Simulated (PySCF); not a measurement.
# C₃H₁₀Si₂: NMR shifts at several levels of theory, part 2 of 2

PySCF 2.14.0. Atoms count from 0. The steps go on from the part before.

### 8 NMR shieldings: KT2/pcSseg-1

The job: settings as JSON, then the geometry in Å.

```
{"job": {"kind": "nmr", "xc": "KT2", "basis": "pcSseg-1", "pop": false}, "charge": 0, "multiplicity": 1}
C      1.962305    -0.209560    -0.881519
Si     0.689877    -0.318592     0.492801
C     -0.898786    -1.240008    -0.028454
Si    -1.819959     0.421491     0.098537
C     -0.273069     1.305582     0.769718
H      2.390192    -1.200122    -1.099538
H      1.496722     0.170976    -1.804444
H      2.786811     0.467987    -0.610129
H      1.317612    -0.861739     1.740510
H     -1.243792    -2.002123     0.687328
H     -0.872205    -1.697407    -1.029399
H     -2.987414     0.416292     1.035477
H     -2.274029     0.947638    -1.227264
H     -0.356821     1.604217     1.826477
H      0.075435     2.176830     0.194503
```

Level: GIAO KT2/pcSseg-1 NMR shielding, non-relativistic, gas phase.

Log:

```text
coarse grid: 12712 points
cycle   1  E = -706.3096659675  dE =  1.568e-01  |g| = 6.577e-01  |ddm| = 3.434e+00
cycle   2  E = -706.1093056838  dE =  2.004e-01  |g| = 1.037e+00  |ddm| = 1.930e+00
cycle   3  E = -706.4274770154  dE = -3.182e-01  |g| = 9.177e-02  |ddm| = 1.420e+00
cycle   4  E = -706.4298443254  dE = -2.367e-03  |g| = 4.089e-02  |ddm| = 1.832e-01
cycle   5  E = -706.4302792649  dE = -4.349e-04  |g| = 8.893e-03  |ddm| = 4.915e-02
cycle   6  E = -706.4303005629  dE = -2.130e-05  |g| = 3.165e-03  |ddm| = 1.446e-02
cycle   7  E = -706.4303033563  dE = -2.793e-06  |g| = 3.368e-04  |ddm| = 4.650e-03
final grid: 111200 points
cycle   8  E = -706.4749724019  dE = -1.077e-04  |g| = 2.088e-02  |ddm| = 3.058e-02
cycle   9  E = -706.4748577909  dE =  1.146e-04  |g| = 2.751e-02  |ddm| = 4.137e-02
cycle  10  E = -706.4750461426  dE = -1.884e-04  |g| = 4.424e-03  |ddm| = 3.126e-02
cycle  11  E = -706.4750510946  dE = -4.952e-06  |g| = 1.049e-03  |ddm| = 6.356e-03
cycle  12  E = -706.4750514183  dE = -3.237e-07  |g| = 1.324e-04  |ddm| = 1.310e-03
cycle  13  E = -706.4750514227  dE = -4.414e-09  |g| = 4.224e-05  |ddm| = 1.992e-04
cycle  14  E = -706.4750514232  dE = -5.286e-10  |g| = 4.898e-06  |ddm| = 5.497e-05
converged SCF energy = -706.4750514232

GIAO shielding tensors (ppm)
atom      isotropic    diamagn.    paramagn.     s11        s22        s33       span
  0 C      182.028     253.760     -71.732    172.793    185.058    188.233     15.440
  1 Si     357.720     884.325    -526.605    311.984    366.663    394.512     82.528
  2 C      187.212     258.210     -70.998    174.510    188.652    198.474     23.964
  3 Si     390.630     882.939    -492.309    345.798    382.000    444.091     98.293
  4 C      187.279     258.199     -70.920    174.434    188.913    198.489     24.056
  5 H       30.770      29.483       1.286     26.697     27.747     37.865     11.168
  6 H       30.687      31.820      -1.133     26.822     29.485     35.754      8.932
  7 H       30.762      29.482       1.280     26.683     27.730     37.872     11.189
  8 H       25.766      29.646      -3.880     23.360     23.575     30.364      7.004
  9 H       30.511      30.777      -0.266     26.855     27.427     37.250     10.395
 10 H       30.887      31.847      -0.960     27.070     28.296     37.294     10.223
 11 H       25.991      28.604      -2.614     22.437     24.350     31.186      8.749
 12 H       26.035      29.075      -3.039     22.838     24.316     30.952      8.114
 13 H       30.499      30.766      -0.267     26.874     27.429     37.194     10.320
 14 H       30.889      31.789      -0.901     27.053     28.236     37.376     10.323
```

Run time: 20 s. Hardware: 1 thread of Arm Neoverse V1, shared host; peak memory 0.81 GiB.

This run: δ C0 1.2, C2 -4.0, Si1 3.3, Si3 -29.6, H8 5.41, H11 5.19 ppm (means over like atoms).

### 9 Shielding tensors: KT3/pcSseg-1

Same as in step 8 but for these lines:

```diff
@@ -1,2 +1,2 @@
-{"job": {"kind": "nmr", "xc": "KT2", "basis": "pcSseg-1", "pop": false}, "charge": 0, "multiplicity": 1}
+{"job": {"kind": "nmr", "xc": "KT3", "basis": "pcSseg-1", "pop": false}, "charge": 0, "multiplicity": 1}
 C      1.962305    -0.209560    -0.881519
```

Level: GIAO KT3/pcSseg-1 NMR shielding, non-relativistic, gas phase.

Log:

```text
coarse grid: 12712 points
cycle   1  E = -705.7177638458  dE =  1.346e-01  |g| = 6.778e-01  |ddm| = 3.452e+00
cycle   2  E = -705.5111649876  dE =  2.066e-01  |g| = 1.056e+00  |ddm| = 2.034e+00
cycle   3  E = -705.8431402625  dE = -3.320e-01  |g| = 9.362e-02  |ddm| = 1.496e+00
cycle   4  E = -705.8456441081  dE = -2.504e-03  |g| = 4.095e-02  |ddm| = 1.827e-01
cycle   5  E = -705.8460770743  dE = -4.330e-04  |g| = 9.307e-03  |ddm| = 5.036e-02
cycle   6  E = -705.8460999361  dE = -2.286e-05  |g| = 3.386e-03  |ddm| = 1.450e-02
cycle   7  E = -705.8461031063  dE = -3.170e-06  |g| = 3.407e-04  |ddm| = 4.815e-03
final grid: 111200 points
cycle   8  E = -705.8833504376  dE = -1.405e-04  |g| = 1.504e-02  |ddm| = 2.945e-02
cycle   9  E = -705.8833416301  dE =  8.807e-06  |g| = 1.205e-02  |ddm| = 1.788e-02
cycle  10  E = -705.8833654192  dE = -2.379e-05  |g| = 4.189e-03  |ddm| = 1.472e-02
cycle  11  E = -705.8833702935  dE = -4.874e-06  |g| = 6.045e-04  |ddm| = 5.155e-03
cycle  12  E = -705.8833704066  dE = -1.132e-07  |g| = 7.907e-05  |ddm| = 9.091e-04
cycle  13  E = -705.8833704079  dE = -1.250e-09  |g| = 3.799e-05  |ddm| = 1.098e-04
cycle  14  E = -705.8833704083  dE = -4.234e-10  |g| = 5.362e-06  |ddm| = 4.529e-05
converged SCF energy = -705.8833704083

GIAO shielding tensors (ppm)
atom      isotropic    diamagn.    paramagn.     s11        s22        s33       span
  0 C      181.222     252.971     -71.749    172.931    183.736    186.999     14.068
  1 Si     364.292     883.662    -519.370    322.734    373.517    396.625     73.891
  2 C      186.400     257.922     -71.522    174.642    187.921    196.636     21.994
  3 Si     395.480     882.334    -486.854    356.471    384.975    444.995     88.523
  4 C      186.457     257.911     -71.454    174.560    188.165    196.647     22.087
  5 H       30.921      29.640       1.281     26.951     27.974     37.837     10.886
  6 H       30.858      32.028      -1.170     27.044     29.671     35.860      8.816
  7 H       30.914      29.641       1.272     26.938     27.959     37.844     10.907
  8 H       26.176      29.885      -3.709     23.750     23.994     30.786      7.036
  9 H       30.718      30.972      -0.254     27.089     27.664     37.402     10.314
 10 H       31.064      32.106      -1.042     27.270     28.502     37.419     10.149
 11 H       26.370      28.853      -2.483     22.897     24.679     31.533      8.636
 12 H       26.420      29.420      -3.000     23.312     24.639     31.310      7.998
 13 H       30.707      30.959      -0.252     27.107     27.666     37.348     10.241
 14 H       31.065      32.050      -0.985     27.255     28.443     37.497     10.242
```

Run time: 20 s. Hardware: 1 thread of Arm Neoverse V1, shared host; peak memory 0.81 GiB.

In short: δ C0 1.1, C2 -4.1, Si1 1.2, Si3 -30.0, H8 5.14, H11 4.95 ppm (means over like atoms).

### 10 Shielding tensors: B97-D/pcSseg-1

Same as in step 9 but for these lines:

```diff
@@ -1,2 +1,2 @@
-{"job": {"kind": "nmr", "xc": "KT3", "basis": "pcSseg-1", "pop": false}, "charge": 0, "multiplicity": 1}
+{"job": {"kind": "nmr", "xc": "B97-D", "basis": "pcSseg-1", "pop": false}, "charge": 0, "multiplicity": 1}
 C      1.962305    -0.209560    -0.881519
```

With the program's defaults for keys left out, this is: GIAO B97-D/pcSseg-1 NMR shielding, non-relativistic, gas phase.

Log:

```text
coarse grid: 12712 points
cycle   1  E = -699.0308518030  dE =  1.281e-01  |g| = 7.124e-01  |ddm| = 3.473e+00
cycle   2  E = -698.7997654210  dE =  2.311e-01  |g| = 1.122e+00  |ddm| = 1.993e+00
cycle   3  E = -699.1642790192  dE = -3.645e-01  |g| = 1.002e-01  |ddm| = 1.489e+00
cycle   4  E = -699.1672772101  dE = -2.998e-03  |g| = 4.179e-02  |ddm| = 1.941e-01
cycle   5  E = -699.1677069574  dE = -4.297e-04  |g| = 1.138e-02  |ddm| = 4.965e-02
cycle   6  E = -699.1677431840  dE = -3.623e-05  |g| = 3.436e-03  |ddm| = 1.624e-02
cycle   7  E = -699.1677464440  dE = -3.260e-06  |g| = 3.176e-04  |ddm| = 4.874e-03
final grid: 111200 points
cycle   8  E = -699.1860625606  dE = -4.980e-05  |g| = 1.131e-02  |ddm| = 2.685e-02
cycle   9  E = -699.1860184647  dE =  4.410e-05  |g| = 1.614e-02  |ddm| = 2.555e-02
cycle  10  E = -699.1860868318  dE = -6.837e-05  |g| = 2.082e-03  |ddm| = 1.859e-02
cycle  11  E = -699.1860878117  dE = -9.800e-07  |g| = 6.031e-04  |ddm| = 2.711e-03
cycle  12  E = -699.1860879094  dE = -9.761e-08  |g| = 6.236e-05  |ddm| = 6.388e-04
cycle  13  E = -699.1860879101  dE = -7.913e-10  |g| = 2.459e-05  |ddm| = 1.046e-04
converged SCF energy = -699.1860879101

GIAO shielding tensors (ppm)
atom      isotropic    diamagn.    paramagn.     s11        s22        s33       span
  0 C      178.240     252.678     -74.438    170.091    180.695    183.935     13.843
  1 Si     347.225     882.384    -535.159    306.449    357.372    377.853     71.404
  2 C      183.956     257.582     -73.626    172.410    185.265    194.192     21.781
  3 Si     378.503     881.040    -502.538    342.212    366.727    426.568     84.356
  4 C      184.014     257.566     -73.552    172.321    185.520    194.200     21.880
  5 H       31.011      29.626       1.385     27.098     28.132     37.801     10.703
  6 H       30.975      32.045      -1.070     27.238     29.840     35.847      8.608
  7 H       31.004      29.627       1.376     27.083     28.118     37.810     10.726
  8 H       26.250      29.960      -3.710     23.797     24.081     30.871      7.073
  9 H       30.870      30.878      -0.008     27.294     27.864     37.452     10.158
 10 H       31.205      32.057      -0.852     27.454     28.715     37.445      9.991
 11 H       26.446      28.928      -2.481     22.998     24.728     31.613      8.615
 12 H       26.499      29.529      -3.030     23.410     24.693     31.394      7.984
 13 H       30.859      30.866      -0.006     27.313     27.866     37.399     10.086
 14 H       31.206      31.996      -0.790     27.440     28.656     37.522     10.082
```

Run time: 19 s. Hardware: 1 thread of Arm Neoverse V1, shared host; peak memory 0.81 GiB.

In short: δ C0 0.9, C2 -4.8, Si1 0.0, Si3 -31.3, H8 5.16, H11 4.96 ppm (means over like atoms).

### 11 NMR shieldings: B3LYP/pcSseg-1

Same as in step 10 but for these lines:

```diff
@@ -1,2 +1,2 @@
-{"job": {"kind": "nmr", "xc": "B97-D", "basis": "pcSseg-1", "pop": false}, "charge": 0, "multiplicity": 1}
+{"job": {"kind": "nmr", "xc": "B3LYP", "basis": "pcSseg-1", "pop": false}, "charge": 0, "multiplicity": 1}
 C      1.962305    -0.209560    -0.881519
```

Level: GIAO B3LYP/pcSseg-1 NMR shielding, non-relativistic, gas phase.

Log:

```text
coarse grid: 12712 points
cycle   1  E = -699.2213909428  dE =  1.850e-01  |g| = 6.177e-01  |ddm| = 3.403e+00
cycle   2  E = -699.1479776728  dE =  7.341e-02  |g| = 7.880e-01  |ddm| = 1.286e+00
cycle   3  E = -699.3169619605  dE = -1.690e-01  |g| = 5.681e-02  |ddm| = 8.643e-01
cycle   4  E = -699.3178152062  dE = -8.532e-04  |g| = 2.432e-02  |ddm| = 1.019e-01
cycle   5  E = -699.3179610342  dE = -1.458e-04  |g| = 5.788e-03  |ddm| = 2.621e-02
cycle   6  E = -699.3179698633  dE = -8.829e-06  |g| = 1.414e-03  |ddm| = 7.025e-03
final grid: 111200 points
cycle   7  E = -699.3506648370  dE = -1.480e-05  |g| = 5.662e-03  |ddm| = 1.754e-02
cycle   8  E = -699.3506596115  dE =  5.226e-06  |g| = 7.132e-03  |ddm| = 1.225e-02
cycle   9  E = -699.3506731734  dE = -1.356e-05  |g| = 4.292e-04  |ddm| = 6.944e-03
cycle  10  E = -699.3506732119  dE = -3.857e-08  |g| = 1.127e-04  |ddm| = 5.400e-04
cycle  11  E = -699.3506732148  dE = -2.884e-09  |g| = 3.684e-05  |ddm| = 1.286e-04
cycle  12  E = -699.3506732151  dE = -3.211e-10  |g| = 1.155e-05  |ddm| = 4.703e-05
converged SCF energy = -699.3506732151

GIAO shielding tensors (ppm)
atom      isotropic    diamagn.    paramagn.     s11        s22        s33       span
  0 C      178.495     252.603     -74.107    170.154    180.956    184.376     14.221
  1 Si     339.165     881.116    -541.951    299.022    349.680    368.791     69.769
  2 C      184.142     257.829     -73.687    172.037    185.564    194.825     22.787
  3 Si     371.335     879.879    -508.544    336.179    358.805    419.021     82.843
  4 C      184.205     257.811     -73.606    171.965    185.820    194.829     22.864
  5 H       31.001      29.590       1.411     26.989     28.054     37.959     10.970
  6 H       30.966      31.982      -1.016     27.119     29.775     36.004      8.885
  7 H       30.993      29.591       1.403     26.973     28.040     37.968     10.995
  8 H       26.300      29.775      -3.475     23.752     24.112     31.035      7.283
  9 H       30.879      30.857       0.022     27.206     27.780     37.651     10.445
 10 H       31.213      32.034      -0.821     27.368     28.651     37.620     10.252
 11 H       26.482      28.785      -2.303     23.027     24.674     31.746      8.719
 12 H       26.529      29.350      -2.821     23.443     24.637     31.509      8.066
 13 H       30.870      30.846       0.023     27.226     27.783     37.600     10.375
 14 H       31.213      31.971      -0.758     27.352     28.590     37.696     10.344
```

Run time: 12 s. Hardware: 1 thread of Arm Neoverse V1, shared host; peak memory 0.86 GiB.

This run: δ C0 0.7, C2 -4.9, Si1 -1.3, Si3 -33.5, H8 5.08, H11 4.90 ppm (means over like atoms).

### 12 Side by side: NMR shifts

Shifts (ppm) of some atoms, chosen among heavy atoms and hydrogens apart, means over like atoms, with basis size and wall time:

```tsv
run	C0	C2	H8	H11	H12	Si1	Si3	functions	time
HF/pcSseg-1	0.3	-7.9	4.60	4.49	4.46	-5.2	-32.3	149	6.3 s
LDA/pcSseg-1	0.6	-5.0	5.65	5.41	5.37	0.2	-35.5	149	17 s
PBE/pcSseg-1	0.8	-5.1	5.39	5.18	5.13	-0.4	-33.6	149	19 s
BLYP/pcSseg-1	1.1	-4.1	5.25	5.04	4.99	-0.1	-34.2	149	19 s
BP86/pcSseg-1	0.9	-4.8	5.37	5.16	5.11	-0.1	-32.7	149	19 s
OPBE/pcSseg-1	0.6	-5.9	5.26	5.08	5.04	-1.6	-31.4	149	20 s
KT2/pcSseg-1	1.2	-4.0	5.41	5.19	5.14	3.3	-29.6	149	20 s
KT3/pcSseg-1	1.1	-4.1	5.14	4.95	4.90	1.2	-30.0	149	20 s
B97-D/pcSseg-1	0.9	-4.8	5.16	4.96	4.91	0.0	-31.3	149	19 s
B3LYP/pcSseg-1	0.7	-4.9	5.08	4.90	4.85	-1.3	-33.5	149	12 s
```

### 13 Summary of results

This closing draws on all 2 parts.

| quantity | value |
| --- | --- |
| 13C shifts against TMS (HF/pcSseg-1, means over atoms taken as alike) | 0.3, -7.9 ppm |
| 1H shifts against TMS (HF/pcSseg-1, means over atoms taken as alike) | 4.60, 4.49, 4.46, 0.35, 0.23, -0.06 ppm |
| 29Si shifts against TMS (HF/pcSseg-1) | -5.2, -32.3 ppm |
| range of the shift of Si1 | -5.2 to 3.3 ppm |

In words: Single values in the summary come from the first run of each kind that ended normally (HF/pcSseg-1), which need not be the best level. At HF/pcSseg-1: The widest tensor belongs to Si3: span 60 ppm, with a paramagnetic part of -451 ppm. In ppm, Si1 moves most: its shift spreads over 8.5 ppm, from -5.2 (HF/pcSseg-1) to 3.3 (KT2/pcSseg-1).
